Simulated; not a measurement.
# TlSbO2 (I-III-VI2 or I-V-VI2 ordering on rocksalt lattice): optical response by level, part 2 of 2

Aim: the dielectric function of TlSbO2 (I-III-VI2 or I-V-VI2 ordering on rocksalt lattice) in the independent-particle picture, and how it depends on the functional. The runs, in order: optics with PBE on 6×6×6; optics with r2SCAN on 6×6×6.

Plane waves, PAW; no local fields, no excitons; no spin-orbit coupling unless a run is so named.

**3. Optics, r2SCAN**

input.yaml reads:

```yaml
crystal:
  lattice:
    - [1.7581217919, 1.0150520898, 6.4759405577]
    - [-1.7581217919, 1.0150520898, 6.4759405577]
    - [0.0, -2.0301041796, 6.4759405577]
  atoms:
    - { symbol: Tl, position: [1.0, 0.0, 0.0] }
    - { symbol: Sb, position: [0.5, 0.5, 0.5] }
    - { symbol: O, position: [0.2271237171, 0.2271237171, 0.2271237171] }
    - { symbol: O, position: [0.7728762829, 0.7728762829, 0.7728762829] }
kpoints:
  mp_grid: { grid: [6, 6, 6] }
hamiltonian:
  xc: r2scan
scf:
  occupations: { method: fermi_dirac, width: 0.02 }
output:
  optics:
    e_range: [0, 12]
    de: 0.05
    sigma: 0.1
    bands: { spectra_wanted_up_to: 12 }
```

The run is started by

```sh
dft run input.yaml --threads 4 --pin off --max-ram 3686MiB --backend cpu --events-out ev --progress --plain --runs-dir out
```

Log:

```text
Warning: RAYON_NUM_THREADS=4 ignored (pool sized by the plan → 4); use --threads N
basis.fft_grid_basis auto: the FFT boxes are laid along the combinations [[1, 0, -1], [0, 1, -1], [0, 0, 1]] of the cell's own vectors, 3.516, 3.516 and 6.787 Å long. The dense box has 27×27×50 points. Along the cell's own vectors, as sized, it would have 50×50×50, 3.43 times as many. Of the 12 symmetry operations that the crystal satisfies within crystal.symmetry.tolerance (time reversal apart; of a slab, those that keep its plane) the dense box along the cell's own vectors carries 12, and the one as laid loses 8 of those. basis.fft_grid_basis: typed keeps the cell's own vectors: state it where this run's energies or levels are differenced outside the engine with another run's, or held beside a run that keeps those vectors.
Engine: dft, aarch64-unknown-linux-gnu
Pseudopotentials: kind: paw
Pseudopotential: Tl, paw, valence charge 13, recommended cutoff 500 eV (meta_gga), Tl.paw
Pseudopotential: Sb, paw, valence charge 15, recommended cutoff 500 eV (meta_gga), Sb.paw
Pseudopotential: O, paw, valence charge 6, recommended cutoff 500 eV (meta_gga), O.paw
Functional definition: r2SCAN
  parameter k0 = 0.174
  parameter k1 = 0.065
  parameter a1 = 4.9479
  exchange = r2scan_x(k0 = k0, k1 = k1, a1 = a1)
  correlation = r2scan_c
Crystal: 4 atoms, lattice volume = 69.341 Å³
Basis set: ecut = 500 eV, 1745 PW (Γ), FFT grids on a1−a3, a2−a3, a3, exchange–correlation on 108×108×200 points (64 copies of the dense FFT grid, shifted against one another)
Bands: 24, of which v1, the nominal top of the filled ones, is band 20 counted from 1 (19 counted from 0)
Symmetry: 12 space group operations
Space group: R-3m (ITA 166), of the structure as read, at distance tolerance 4.1e-5 Å
k-points: 32 of 216
Non-local potential: Tl, projectors of the file, l = 0: 2, l = 1: 2, l = 2: 2, l = 3: 1
Non-local potential: Sb, projectors of the file, l = 0: 2, l = 1: 2, l = 2: 2, l = 3: 2
Non-local potential: O, projectors of the file, l = 0: 2, l = 1: 2, l = 2: 1
PAW form: soft (Blöchl's): semilocal exchange-correlation on the pseudo side does not see the compensation charge
PAW frozen core: Tl, regenerated for the run's functional (the file was generated under x = pbe(κ = 0.804, μ = 0.2195149727645171), c = pbe(β = 0.06672455060314922))
PAW frozen core: Sb, regenerated for the run's functional (the file was generated under x = pbe(κ = 0.804, μ = 0.2195149727645171), c = pbe(β = 0.06672455060314922))
PAW frozen core: O, regenerated for the run's functional (the file was generated under x = pbe(κ = 0.804, μ = 0.2195149727645171), c = pbe(β = 0.06672455060314922))
PAW one-centre angular grid: Tl, 590 points (default); XC on 160 Gauss nodes
PAW one-centre angular grid: Sb, 590 points (default); XC on 160 Gauss nodes
PAW one-centre angular grid: O, 302 points (default); XC on 160 Gauss nodes
Initial density: superposition of atomic densities (neutral atoms: chi_scale 0, normalization atom), corrected by the library's trained network
Initial wavefunctions: pseudopotential atomic-orbital guess
Functional: x = r2scan, c = r2scan; τ floored in thin density (d = 2e-4 eV/Å³)
SCF iter   1: F=—  HF=-19092.696006 eV  |F-HF|=—  |Δ(HF+E_count)|=         —  Δρ=8.62e-3  dr2=5.40e-2  dr2_τ=7.55e-2  ethr=1.77e-3  ⟨swp⟩=6.9  Hψ=3872  notcnv=0
preconditioner: auto → Kerker (q_TF=auto, 2.489 Å⁻¹)  [metal: Δε(μ)=0.041 eV  Ē_g=12.598 eV  σ=0.020 eV  W_gap=0.46  n_scr=22 (ndim 8)  ℏωp=24.4 eV  f_vac=0.000  D(μ)=1.30/eV (n_scr^D=2)]
SCF iter   2: F=—  HF=-19092.740780 eV  |F-HF|=—  |Δ(HF+E_count)|=   4.48e-2  Δρ=4.42e-3  dr2=1.16e-2  dr2_τ=9.89e-4  ethr=1.35e-4  ⟨swp⟩=2.0  Hψ=1622  notcnv=0
preconditioner: auto → Resta (q_TF=auto, 2.489 Å⁻¹)  ε∞=4.8  [insulator: Δε(μ)=0.044 eV  Ē_g=12.526 eV  σ=0.020 eV  W_gap=0.50  n_scr=22 (ndim 8)  ℏωp=24.4 eV  f_vac=0.000  D(μ)=1.54/eV (n_scr^D=4)  ε∞_Penn≈4.8]
SCF iter   3: F=—  HF=-19092.738701 eV  |F-HF|=—  |Δ(HF+E_count)|=   2.08e-3  Δρ=1.08e-3  dr2=5.18e-4  dr2_τ=4.79e-5  ethr=2.89e-5  ⟨swp⟩=2.0  Hψ=1312  notcnv=0
SCF iter   4: F=—  HF=-19092.738746 eV  |F-HF|=—  |Δ(HF+E_count)|=   4.46e-5  Δρ=2.28e-4  dr2=4.31e-5  dr2_τ=1.63e-6  ethr=1.30e-6  ⟨swp⟩=2.5  Hψ=1186  notcnv=0
SCF iter   5: F=—  HF=-19092.738758 eV  |F-HF|=—  |Δ(HF+E_count)|=   1.27e-5  Δρ=1.87e-4  dr2=2.22e-5  dr2_τ=2.36e-6  ethr=1.08e-7  ⟨swp⟩=2.0  Hψ=1251  notcnv=0
SCF iter   6: F=—  HF=-19092.738751 eV  |F-HF|=—  |Δ(HF+E_count)|=   6.88e-6  Δρ=3.09e-5  dr2=6.38e-7  dr2_τ=1.22e-7  ethr=5.54e-8  ⟨swp⟩=2.0  Hψ=1095  notcnv=0
SCF iter   7: F=—  HF=-19092.738754 eV  |F-HF|=—  |Δ(HF+E_count)|=   2.91e-6  Δρ=1.07e-5  dr2=8.81e-8  dr2_τ=6.60e-9  ethr=1.60e-9  ⟨swp⟩=2.2  Hψ=1200  notcnv=0
SCF iter   8: F=—  HF=-19092.738754 eV  |F-HF|=—  |Δ(HF+E_count)|=   1.77e-8  Δρ=2.59e-6  dr2=5.46e-9  dr2_τ=1.69e-10  ethr=2.20e-10  ⟨swp⟩=2.0  Hψ=992  notcnv=0
SCF iter   9: F=—  HF=-19092.738754 eV  |F-HF|=—  |Δ(HF+E_count)|=   1.47e-9  Δρ=5.41e-7  dr2=2.34e-10  dr2_τ=6.04e-12  ethr=1.37e-11  ⟨swp⟩=3.0  Hψ=1419  notcnv=0
SCF iter  10: F=-19092.738754 eV  HF=-19092.738754 eV  |F-HF|=7.28e-12  |Δ(HF+E_count)|=  6.18e-11  Δρ=1.01e-7  dr2=7.74e-12  dr2_τ=7.04e-13  ethr=1.00e-12  ⟨swp⟩=2.0  Hψ=2332  notcnv=0
SCF 1 converged in 10 iterations: F = -19092.738754 eV  dr2 = 7.74e-12
NSCF: frozen V_eff on 32 k-points
Optics k sum: 0 of 32 k-points
[...]
output.optics: what the bands over the 43 summed would add to eps1, eps2 and the energy-loss function is held between a lower and an upper bound (9 Lanczos steps). eps1, eps2 and their loss function (loss_summed_bands) are given on every row as the summed bands alone make them. Along an axis, on a row where the two bounds hold the loss function to about 1 % of the greater of itself and 0.5 % of |1/eps|, its cell (loss_completed) is given, with the completed eps1 and eps2 that it is formed of (a cell that is left empty reads nan in the table and null in the record). The two bounds hold it so along every axis on all 240 rows up to 12.000 eV. The run works to bound the rows up to 12.000 eV and no higher ones: a peak of the loss function over that energy may be left empty with no warning. To have the run work for it, set output.optics.bands.spectra_wanted_up_to to a higher energy. perfect_screening_sum, loss_f_sum_n_eff and, beside carriers, perfect_screening_limit are those of loss_summed_bands: over the bounded function the two sums would run over rows that are not all bounded, and lack what the bands left out lay past the top of the energy grid. Bounded is said of the bands left out alone, which are those that the basis at basis.ecutwfc holds: it says nothing of that cutoff, of the k-point mesh, of what the sum inside its cells errs by (eps2_relative_error), of the factors of all_electron_strengths, nor of how far the SCF is converged. The bands left out are taken at the k-points, and what their mean over the points' cells stands off that by is in neither bound: the run's estimate of it, which the test of a row counts in, is 0.09 % of |eps| at the most among the values given; where the mean stood off by over 0.5 % the points' spread read 0.1 to 3 times that
SCF converged after 10 iterations
Free energy (F): -19092.738754 eV
Harris-Foulkes:  -19092.738754 eV  (|F-HF|=7.28e-12)
Internal energy: -19092.736754 eV  (E = F + TS)
E sigma→0 (E₀):  -19092.737754 eV
Entropy (-TS):   -0.002000 eV (-0.500 meV/atom)
Fermi energy:    10.125989 eV
--- Per-component energies (eV) ---
  E_band       = -164.089937
  E_kinetic    = 888.534242
  E_local      = -3042.309634  (includes V_loc(G=0)·N_el)
  E_nonlocal   = 773.964327
  E_hartree    = 1252.189125
  E_xc         = -493.548729
  E_vxc        = -471.830666  (∫ρ·V_xc dr)
  E_paw        = -15107.239418  (= ΣΔE_a)
  E_vpaw       = -849.560287  (= ΣTr[D̂ρ^β])
  E_aug_tail   = 0.002000  (compensation charges beyond the density's cutoff)
  E_vtau       = 32.731910  (kinetic-family band-sum trace: ∫τ·v_τ [+ j·A + Jᵃ·Aᵃ] dr)
  E_ewald      = -3365.810583
  E_core_change = 1.481916  (= ΣΔE_core)
  E_smearing   = -0.002000  (= −TS)
  E_closure    = 0.000000  (closes the sum)
  Σ components = -19092.738754   (vs F -19092.738754, Δ=0.00e0)
--- Band table (eV; the first three rows and the last of 32) ---
  k-point 0: bands = ["-20.2786", "-20.2481", "-20.2481", "-20.2215", "-20.2215", "-9.9513", "-8.8924", "-1.8079", "-1.7736", "-1.7736", "-1.4462", "-1.4462", "1.3303", "2.9049", "6.6235", "6.6235", "6.6594", "6.9048", "6.9048", "9.6405", "10.0805", "14.8673", "14.8673", "16.4504"]
  k-point 1: bands = ["-20.2727", "-20.2491", "-20.2397", "-20.2340", "-20.2195", "-9.7760", "-8.8184", "-1.8262", "-1.6999", "-1.6775", "-1.4983", "-1.4623", "1.3738", "2.7381", "5.4618", "6.1656", "6.9817", "7.0248", "7.2221", "9.5322", "11.0597", "14.5012", "15.2519", "16.1598"]
  k-point 2: bands = ["-20.2749", "-20.2553", "-20.2409", "-20.2348", "-20.2034", "-9.3599", "-8.7005", "-1.9171", "-1.6231", "-1.5147", "-1.5046", "-1.4672", "0.8326", "3.5623", "4.2422", "5.5779", "6.7722", "6.9930", "7.7121", "9.4565", "12.0782", "12.6524", "14.6935", "15.8083"]
  k-point 31: bands = ["-20.2785", "-20.2481", "-20.2481", "-20.2215", "-20.2215", "-9.9184", "-8.9382", "-1.8050", "-1.7740", "-1.7740", "-1.4460", "-1.4460", "1.7156", "2.3349", "6.6691", "6.6691", "6.8484", "6.8484", "7.5095", "8.3405", "11.3043", "14.7330", "15.0573", "15.0573"]
```

It took 48 s on 4 threads of Arm Neoverse V2, shared host; peak memory 1.1 GiB.

optics.tsv begins:

```
# eps2_relative_error = 0.0018
# drude_weight_relative_error = 0.0566
# drude_damping_ev = 0e0
# drude_plasma_energy_squared_ev2(xx yy zz xy xz yz) = 2.073994 2.073994 1.413906 -0.000000 -0.000000 0.000000
# drude_plasma_energy_ev(xx yy zz) = 1.440137 1.440137 1.189078
# f_sum_n_eff(xx yy zz) = 21.791910 21.791910 21.688520 of n_electrons = 40.000000
# n_bands = 43
# n_bands_set_by = photon_energy
# valid_up_to_ev = 20.362854
```

The dielectric function from optics.tsv (yy equals xx), one row in 6 (narrow peaks fall between the rows):

```tsv
E (eV)	ε₂ xx	ε₂ zz	ε₁ xx	ε₁ zz
0.05	24.99	6.27	-754.96	-528.15
0.35	28.44	16.20	-0.77	9.01
0.65	16.87	13.14	-0.98	9.50
0.95	9.44	10.89	2.75	7.36
1.25	7.96	9.07	2.85	6.87
1.55	4.59	8.41	3.31	6.73
1.85	3.66	9.63	5.49	6.35
2.15	3.23	7.92	5.66	2.30
2.45	2.44	4.81	6.76	2.38
2.75	2.13	2.74	8.50	4.18
3.05	4.24	3.94	12.12	7.47
3.35	7.70	5.61	10.19	6.49
3.65	8.62	7.05	8.05	6.06
3.95	8.74	7.28	6.94	4.33
4.25	8.65	6.88	7.15	3.54
4.55	11.03	6.23	6.42	3.20
4.85	11.74	6.09	3.90	3.92
5.15	11.22	8.31	1.12	2.39
5.45	9.10	6.35	0.66	0.53
5.75	9.42	5.60	1.31	0.80
6.05	11.11	4.86	-2.41	0.53
6.35	7.28	4.44	-3.99	1.31
6.65	4.39	4.77	-3.23	2.26
6.95	3.45	4.86	-1.44	1.15
7.25	3.90	5.43	-0.52	0.76
7.55	4.30	5.33	-0.50	0.45
7.85	4.04	4.64	-0.27	-0.73
8.15	5.24	3.48	-0.55	0.06
8.45	4.14	4.04	-2.06	1.08
8.75	3.39	5.58	-1.44	-1.64
9.05	3.51	3.91	-1.85	-1.26
9.35	2.52	2.59	-1.83	-1.42
9.65	2.12	2.40	-1.64	-0.64
9.95	1.72	2.54	-1.31	-0.61
10.25	1.47	2.25	-0.83	-0.44
10.55	1.70	2.42	-0.76	-0.26
10.85	1.47	2.33	-0.67	-0.72
11.15	1.27	1.82	-0.42	-0.47
11.45	1.26	2.16	-0.30	-0.35
11.75	1.14	1.79	-0.03	-0.74
```

Tallest peaks of ε₂ (mean of the periodic axes): 30.6 at 0.15 eV, 9.9 at 4.80 eV, 10.6 at 5.05 eV. The bands are partly filled, so the low end hangs on the mesh and the damping.

**4. Comparison**

```
 level   mesh  tallest peak of ε₂  time
   PBE  6×6×6     31.5 at 0.15 eV  35 s
r2SCAN  6×6×6     30.6 at 0.15 eV  48 s
```

**5. Summary of results**

The summary covers parts 1 to 2.

```
                  quantity            value
   tallest peak of ε₂, PBE  31.5 at 0.15 eV
tallest peak of ε₂, r2SCAN  30.6 at 0.15 eV
```

**Reading.** The bands overlap or leave a gap under 0.1 eV, which the smearing fills in part, so no ε∞ is quoted there; free carriers add a Drude term, which without damping shows in ε₁ alone. For such bands the peaks and the Drude weight on a 6×6×6 mesh aren't converged.
